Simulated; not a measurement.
**N2 in a box, N in a box: relaxing the atoms and single point**

The task, for N2 in a box, N in a box: 6 runs in a chain (relaxing the atoms and single point).

Program: an electronic-structure code. Level of theory: DFT r2SCAN, scalar-relativistic, plane waves, PAW. These are calculated values, not measurements.

## 1. Starting point

The structure is orthorhombic, space group Pmmm (No. 47). Conventional cell: a = 11.000 Å, b = 11.500 Å, c = 12.000 Å, α = 90.00°, β = 90.00°, γ = 90.00°. N (site symmetry mm2) has 1 N at 1.10 Å as nearest neighbours.

Structure file:

```cif
data_structure
_symmetry_space_group_name_H-M 'P 1'
_symmetry_Int_Tables_number 1
_cell_length_a 11.0000
_cell_length_b 11.5000
_cell_length_c 12.0000
_cell_angle_alpha 90.000
_cell_angle_beta 90.000
_cell_angle_gamma 90.000
_cell_volume 1518.00
loop_
_atom_site_label
_atom_site_type_symbol
_atom_site_fract_x
_atom_site_fract_y
_atom_site_fract_z
_atom_site_occupancy
N1 N 0.50000 0.50000 0.45417 1
N2 N 0.50000 0.50000 0.54583 1
```

## 2. Relaxing the atoms: N2 in a box, no spin

The input, input.yaml:

```yaml
crystal:
  lattice:
    - [11.0, 0.0, 0.0]
    - [0.0, 11.5, 0.0]
    - [0.0, 0.0, 12.0]
  atoms:
    - { symbol: "N", position: [0.5, 0.5, 0.4541666667] }
    - { symbol: "N", position: [0.5, 0.5, 0.5458333333] }
scf:
  occupations: { method: fixed }
output:
  forces: true
  stress: false
  write_density: true
  write_potential: true
  elf: true
  volumetric_format: npy
hamiltonian:
  xc: r2scan
kpoints:
  mp_grid: { grid: [1, 1, 1] }
basis:
  ecutwfc: 600
relax:
  f_tol: 0.001
```

Command:

```console
$ dft run input.yaml --threads 4 --pin off --max-ram 10240MiB --backend cpu --events-out ev --progress --plain --runs-dir out
```

Standard output, cut to the lines that bear on the results:

```text
Warning: RAYON_NUM_THREADS=4 ignored (pool sized by the plan → 4); use --threads N
[...]
Pseudopotentials: kind: paw
Pseudopotential: N, paw, valence charge 5, recommended cutoff 500 eV (meta_gga), N.paw
Functional definition: r2SCAN
[...]
Crystal: 2 atoms, lattice volume = 1518.000 Å³
Basis set: ecut = 600 eV, 50569 PW (Γ), exchange–correlation on 360×384×384 points (64 copies of the dense FFT grid, shifted against one another)
Bands: 9, of which v1, the nominal top of the filled ones, is band 5 counted from 1 (4 counted from 0)
Symmetry: 8 space group operations
Space group: Pmmm (ITA 47), of the structure as read, at distance tolerance 1.1e-4 Å
k-points: 1
[...]
SCF iter   1: F=—  HF=-769.598918 eV  |F-HF|=—  |Δ(HF+E_count)|=         —  Δρ=1.76e-3  dr2=2.11e-2  dr2_τ=4.24e-1  ethr=1.77e-3  ⟨swp⟩=4.0  Hψ=51  notcnv=0  defer=2
[...]
relax step   1: F+E_penalty+E_count = -769.62482395 eV  Δ(F+E_penalty+E_count) = +0.000e0 eV  max|allowed force component| = 1.052e0 eV/Å  Δτ_max = 0.0000 Å  (6 SCF iters, accepted)
[...]
relax step   5: F+E_penalty+E_count = -769.62863921 eV  Δ(F+E_penalty+E_count) = -4.156e-7 eV  max|allowed force component| = 4.643e-4 eV/Å  Δτ_max = 0.0000 Å  (2 SCF iters, dr2 threshold 7.88e-9 eV, accepted)
[...]
relax step   6: F+E_penalty+E_count = -769.62863921 eV  Δ(F+E_penalty+E_count) = -3.924e-9 eV  max|allowed force component| = 4.461e-4 eV/Å  Δτ_max = 0.0000 Å  (3 SCF iters, accepted)
NSCF: frozen V_eff on 1 k-points
[...]
SCF iter   2: F=-769.628639 eV  HF=-769.628639 eV  |F-HF|=7.95e-10  |Δ(HF+E_count)|=   2.56e-8  Δρ=4.48e-8  dr2=6.57e-12  dr2_τ=1.24e-12  ethr=1.00e-12  ⟨swp⟩=6.0  Hψ=36  notcnv=0
[...]
NSCF: frozen V_eff on 1 k-points
[...]
WARN: The output density's exchange-correlation potential varies sharply where the density is thin. Do not read a vacuum level from v_tot or v_xc, or from such a field of the output density. On a cell that repeats whose density bears no net charge and no dipole along the vacuum's axis use [...]
SCF converged after 2 iterations
Free energy (F): -769.628639 eV
[...]
E sigma→0 (E₀):  -769.628639 eV
Fermi energy:    -10.604178 eV
[...]
--- Forces (eV/Å), atoms counted from 1 ---
  atom   1  N      0.00000000     0.00000000     0.00045616
  atom   2  N      0.00000000     0.00000000    -0.00045616
[...]
--- Band table (eV) ---
  k-point 0: bands = ["-29.5804", "-14.1131", "-11.8947", "-11.8947", "-10.6042", "-1.4858", "-1.4857", "0.1097", "1.1178"]
--- Relaxed structure (6 steps of the walk, 6 accepted, 0 SCFs on fresh bases) ---
  F+E_penalty+E_count = -769.62863921 eV   max|allowed force component| = 4.461e-4 eV/Å
  atoms:
    - { symbol: N, position: [0.5, 0.5, 0.4544661994166812] }
    - { symbol: N, position: [0.5, 0.5, 0.5455338005833187] }
```

Run time: 22 s. Hardware: 4 threads of AMD EPYC 9R45 (Zen 5), shared host; peak memory 4.3 GiB.

Relaxation path:

| step | energy from step 1 (eV/cell) | largest force component (eV/Å) |
| --- | --- | --- |
| 1 | 0.0000 | 1.0520 |
| 2 | -0.0038 | 0.1368 |
| 3 | -0.0038 | 0.0068 |
| 4 | -0.0038 | 0.0112 |
| 5 | -0.0038 | 0.0005 |
| 6 | -0.0038 | 0.0004 |

Step 1 is the start.

Density in the ac plane at y = 0.500 (fractional), which holds N.

Ten even steps from ' ' (0.00 e/Å³) to '@' (4.49 e/Å³):
```
                                            
                                            
                                            
                                            
                                            
                                            
                                            
                    ..::..                  
                    ==##==                  
                    --@@--                  
                    ==##==                  
                    ..::..                  
                                            
                                            
                                            
                                            
                                            
                                            
                                            
                                            
```
Columns run along a and rows up along c, over one cell in 22 and 20 even steps from the bottom left corner. Atoms in the plane (fractional): N at (0.50, 0.45), N at (0.50, 0.55).

ELF in the same plane.

Values, 12 rows by 12 columns:
```
0.00 0.00 0.00 0.00 0.00 0.00 0.00 0.00 0.00 0.00 0.00 0.00
0.00 0.00 0.00 0.00 0.00 0.00 0.00 0.00 0.00 0.00 0.00 0.00
0.00 0.00 0.00 0.00 0.00 0.04 0.10 0.04 0.00 0.00 0.00 0.00
0.00 0.00 0.00 0.00 0.06 0.57 0.84 0.57 0.06 0.00 0.00 0.00
0.00 0.00 0.00 0.00 0.12 0.81 0.95 0.81 0.12 0.00 0.00 0.00
0.00 0.00 0.00 0.00 0.08 0.59 0.86 0.59 0.08 0.00 0.00 0.00
0.00 0.00 0.00 0.00 0.12 0.81 0.95 0.81 0.12 0.00 0.00 0.00
0.00 0.00 0.00 0.00 0.06 0.57 0.84 0.57 0.06 0.00 0.00 0.00
0.00 0.00 0.00 0.00 0.00 0.04 0.10 0.04 0.00 0.00 0.00 0.00
0.00 0.00 0.00 0.00 0.00 0.00 0.00 0.00 0.00 0.00 0.00 0.00
0.00 0.00 0.00 0.00 0.00 0.00 0.00 0.00 0.00 0.00 0.00 0.00
0.00 0.00 0.00 0.00 0.00 0.00 0.00 0.00 0.00 0.00 0.00 0.00
```
Columns run along a and rows up along c, over one cell in 12 and 12 even steps from the bottom left corner. Atoms in the plane (fractional): N at (0.50, 0.45), N at (0.50, 0.55).

Both are smooth fields of the valence electrons: close to the nuclei they are not physical.

Outside the cores ELF peaks at 0.97 beside N, off the lines to its neighbours, 0.9 Å from N; 0.86 on the N–N line, 0.6 Å from N.

## 3. Single point: moments +

The input, input.yaml:

```yaml
crystal:
  lattice:
    - [11.0, 0.0, 0.0]
    - [0.0, 11.5, 0.0]
    - [0.0, 0.0, 12.0]
  atoms:
    - { symbol: "N", position: [0.5, 0.5, 0.5], spin: 3.0 }
magnetization:
  spin_polarized: true
scf:
  occupations: { method: gaussian, width: 0.005 }
output:
  forces: true
  stress: false
  populations: true
hamiltonian:
  xc: r2scan
kpoints:
  mp_grid: { grid: [1, 1, 1] }
basis:
  ecutwfc: 600
```

Command:

```console
$ dft run input.yaml --threads 4 --pin off --max-ram 10240MiB --backend cpu --events-out ev --progress --plain --runs-dir out
```

Standard output, cut to the lines that bear on the results:

```text
[...]
iteration 12: the least curvature of the free energy that was read at this close is 0.618 (0.937 in the run's own bands): not negative
this state was not tested for a lower state beside it, because the mixer in use, unlike msr1, does not test its closes by its own steps (another_mixer; see scf.mixing.algorithm and scf.lower_state_search)
SCF converged after 12 iterations
Magnetization: 3.0000 μB (4.0000 up, 1.0000 down)
Absolute magnetization: 3.0003 μB (∫|ρ↑−ρ↓|, with the PAW one-centre terms)
Spin contamination: 0.0047 ħ² per cell (⟨S²⟩ above its minimum at these occupations)
Per-site moments (μB) at R_I (Å): [(2.9999955713498148, 4.5375000000000005)]
Free energy (F): -380.025250 eV
[...]
E sigma→0 (E₀):  -380.025250 eV
Fermi energy:    -5.955415 eV
[...]
--- Forces (eV/Å), atoms counted from 1 ---
  atom   1  N      0.00000000     0.00000000     0.00000000
[...]
--- Band table (eV) ---
  k-point 0 ↑: bands = ["-21.3143", "-8.8209", "-8.8209", "-8.8209", "-0.0446", "0.9978", "1.0150", "1.1043"]
[...]
--- Löwdin populations: 1 site ---
  site symbol       q [e]    m [muB]
     0      N      4.9904     2.9953
  spilling = 0.001924 (of n_electrons = 5.000000)
```

It took 1.8 min on 4 threads of AMD EPYC 9R45 (Zen 5), shared host; peak memory 4.9 GiB.

Site by site:

| atom | moment in the atom's sphere (μB) | Löwdin electrons |
| --- | --- | --- |
| N1 | 3.00 | 4.99 |

## 4. Single point: no spin

It takes the final geometry of step 2: 1 atom is moved.

The input, input.yaml:

```yaml
crystal:
  lattice:
    - [11.0, 0.0, 0.0]
    - [0.0, 11.5, 0.0]
    - [0.0, 0.0, 12.0]
  atoms:
    - { symbol: "N", position: [0.5, 0.5, 0.4544661994] }
    - { symbol: "N", position: [0.5, 0.5, 0.5430338006] }
scf:
  occupations: { method: fixed }
output:
  forces: true
  stress: false
hamiltonian:
  xc: r2scan
kpoints:
  mp_grid: { grid: [1, 1, 1] }
basis:
  ecutwfc: 600
```

Command:

```console
$ dft run input.yaml --threads 4 --pin off --max-ram 10240MiB --backend cpu --events-out ev --progress --plain --runs-dir out
```

Standard output, cut to the lines that bear on the results:

```text
Warning: RAYON_NUM_THREADS=4 ignored (pool sized by the plan → 4); use --threads N
[...]
[... 3 set-up lines as earlier in the session ...]
[...]
Crystal: 2 atoms, lattice volume = 1518.000 Å³
Basis set: ecut = 600 eV, 50569 PW (Γ), exchange–correlation on 360×384×384 points (64 copies of the dense FFT grid, shifted against one another)
Bands: 9, of which v1, the nominal top of the filled ones, is band 5 counted from 1 (4 counted from 0)
[... 2 set-up lines as earlier in the session ...]
k-points: 1
[...]
SCF iter   1: F=—  HF=-769.520337 eV  |F-HF|=—  |Δ(HF+E_count)|=         —  Δρ=1.76e-3  dr2=2.00e-2  dr2_τ=5.44e-1  ethr=1.77e-3  ⟨swp⟩=4.0  Hψ=51  notcnv=0  defer=2
[...]
SCF iter   6: F=-769.556084 eV  HF=-769.556084 eV  |F-HF|=1.98e-8  |Δ(HF+E_count)|=   8.52e-7  Δρ=1.99e-7  dr2=2.90e-10  dr2_τ=3.54e-11  ethr=9.73e-10  ⟨swp⟩=3.0  Hψ=36  notcnv=0
[...]
SCF converged after 6 iterations
Free energy (F): -769.556084 eV
[...]
E sigma→0 (E₀):  -769.556084 eV
Fermi energy:    -10.630799 eV
[...]
--- Forces (eV/Å), atoms counted from 1 ---
  atom   1  N      0.00000000     0.00000000    -5.01433974
  atom   2  N      0.00000000     0.00000000     5.01433974
[...]
```

Wall time 4.1 s (4 threads of AMD EPYC 9R45 (Zen 5), shared host); peak memory 4.3 GiB.

## 5. Single point

It takes the final geometry of step 2: 1 atom is moved.

input.yaml: that of step 4 with these lines changed.

```diff
@@ -7,3 +7,3 @@
     - { symbol: "N", position: [0.5, 0.5, 0.4544661994] }
-    - { symbol: "N", position: [0.5, 0.5, 0.5430338006] }
+    - { symbol: "N", position: [0.5, 0.5, 0.5442838006] }
 scf:
```

Command:

```console
$ dft run input.yaml --threads 4 --pin off --max-ram 10240MiB --backend cpu --events-out ev --progress --plain --runs-dir out
```

Standard output, cut to the lines that bear on the results:

```text
Warning: RAYON_NUM_THREADS=4 ignored (pool sized by the plan → 4); use --threads N
[...]
[... 3 set-up lines as earlier in the session ...]
[...]
Crystal: 2 atoms, lattice volume = 1518.000 Å³
Basis set: ecut = 600 eV, 50569 PW (Γ), exchange–correlation on 360×384×384 points (64 copies of the dense FFT grid, shifted against one another)
Bands: 9, of which v1, the nominal top of the filled ones, is band 5 counted from 1 (4 counted from 0)
[... 2 set-up lines as earlier in the session ...]
k-points: 1
[...]
SCF iter   1: F=—  HF=-769.579574 eV  |F-HF|=—  |Δ(HF+E_count)|=         —  Δρ=1.76e-3  dr2=2.05e-2  dr2_τ=4.92e-1  ethr=1.77e-3  ⟨swp⟩=4.0  Hψ=51  notcnv=0  defer=2
[...]
SCF iter   6: F=-769.611151 eV  HF=-769.611151 eV  |F-HF|=2.13e-8  |Δ(HF+E_count)|=   7.48e-7  Δρ=2.03e-7  dr2=3.30e-10  dr2_τ=2.84e-11  ethr=9.21e-10  ⟨swp⟩=3.0  Hψ=33  notcnv=0
[...]
SCF converged after 6 iterations
Free energy (F): -769.611151 eV
[...]
E sigma→0 (E₀):  -769.611151 eV
Fermi energy:    -10.617815 eV
[...]
--- Forces (eV/Å), atoms counted from 1 ---
  atom   1  N      0.00000000     0.00000000    -2.37436781
  atom   2  N      0.00000000     0.00000000     2.37436781
[...]
```

Wall time 4.2 s (4 threads of AMD EPYC 9R45 (Zen 5), shared host); peak memory 4.3 GiB.

## 6. Single point

It takes the final geometry of step 2: 1 atom is moved.

input.yaml: that of step 5 with these lines changed.

```diff
@@ -7,3 +7,3 @@
     - { symbol: "N", position: [0.5, 0.5, 0.4544661994] }
-    - { symbol: "N", position: [0.5, 0.5, 0.5442838006] }
+    - { symbol: "N", position: [0.5, 0.5, 0.5467838006] }
 scf:
```

Command:

```console
$ dft run input.yaml --threads 4 --pin off --max-ram 10240MiB --backend cpu --events-out ev --progress --plain --runs-dir out
```

Standard output, cut to the lines that bear on the results:

```text
Warning: RAYON_NUM_THREADS=4 ignored (pool sized by the plan → 4); use --threads N
[...]
[... 3 set-up lines as earlier in the session ...]
[...]
Crystal: 2 atoms, lattice volume = 1518.000 Å³
Basis set: ecut = 600 eV, 50569 PW (Γ), exchange–correlation on 360×384×384 points (64 copies of the dense FFT grid, shifted against one another)
Bands: 9, of which v1, the nominal top of the filled ones, is band 5 counted from 1 (4 counted from 0)
[... 2 set-up lines as earlier in the session ...]
k-points: 1
[...]
SCF iter   1: F=—  HF=-769.588309 eV  |F-HF|=—  |Δ(HF+E_count)|=         —  Δρ=1.76e-3  dr2=2.13e-2  dr2_τ=4.02e-1  ethr=1.77e-3  ⟨swp⟩=4.0  Hψ=51  notcnv=0  defer=2
[...]
SCF iter   6: F=-769.612338 eV  HF=-769.612338 eV  |F-HF|=1.45e-8  |Δ(HF+E_count)|=   5.00e-7  Δρ=2.11e-7  dr2=4.27e-10  dr2_τ=5.89e-11  ethr=7.80e-10  ⟨swp⟩=3.0  Hψ=36  notcnv=0
[...]
SCF converged after 6 iterations
Free energy (F): -769.612338 eV
[...]
E sigma→0 (E₀):  -769.612338 eV
Fermi energy:    -10.590070 eV
[...]
--- Forces (eV/Å), atoms counted from 1 ---
  atom   1  N      0.00000000     0.00000000     2.13490307
  atom   2  N      0.00000000     0.00000000    -2.13490307
[...]
```

It took 4.1 s on 4 threads of AMD EPYC 9R45 (Zen 5), shared host; peak memory 4.3 GiB.

## 7. Single point

It takes the final geometry of step 2: 1 atom is moved.

input.yaml: that of step 6 with these lines changed.

```diff
@@ -7,3 +7,3 @@
     - { symbol: "N", position: [0.5, 0.5, 0.4544661994] }
-    - { symbol: "N", position: [0.5, 0.5, 0.5467838006] }
+    - { symbol: "N", position: [0.5, 0.5, 0.5480338006] }
 scf:
```

Command:

```console
$ dft run input.yaml --threads 4 --pin off --max-ram 10240MiB --backend cpu --events-out ev --progress --plain --runs-dir out
```

Standard output, cut to the lines that bear on the results:

```text
[...]
SCF converged after 6 iterations
Free energy (F): -769.565682 eV
[...]
E sigma→0 (E₀):  -769.565682 eV
Fermi energy:    -10.575606 eV
[...]
--- Forces (eV/Å), atoms counted from 1 ---
  atom   1  N      0.00000000     0.00000000     4.05097462
  atom   2  N      0.00000000     0.00000000    -4.05097462
[...]
```

Wall time 4.1 s (4 threads of AMD EPYC 9R45 (Zen 5), shared host); peak memory 4.3 GiB.

## 8. Summary of results

```
step       system  energy above the lowest (eV)  gap on the mesh (eV)  moment (μB/cell)  largest site moment (μB)     time
   2  N2 in a box                         0.000                  9.12              0.00                      0.00     22 s
   3   N in a box                           n/a                  5.73              3.00                      3.00  1.8 min
   4  N2 in a box                         0.073                   n/a              0.00                      0.00    4.1 s
   5  N2 in a box                         0.017                   n/a              0.00                      0.00    4.2 s
   6  N2 in a box                         0.016                   n/a              0.00                      0.00    4.1 s
   7  N2 in a box                         0.063                   n/a              0.00                      0.00    4.1 s
```

Energies compare only among runs of one formula, size, charge, level and basis; each such set counts from its lowest member.


These are semilocal Kohn-Sham gaps, which aren't the measured quantity.
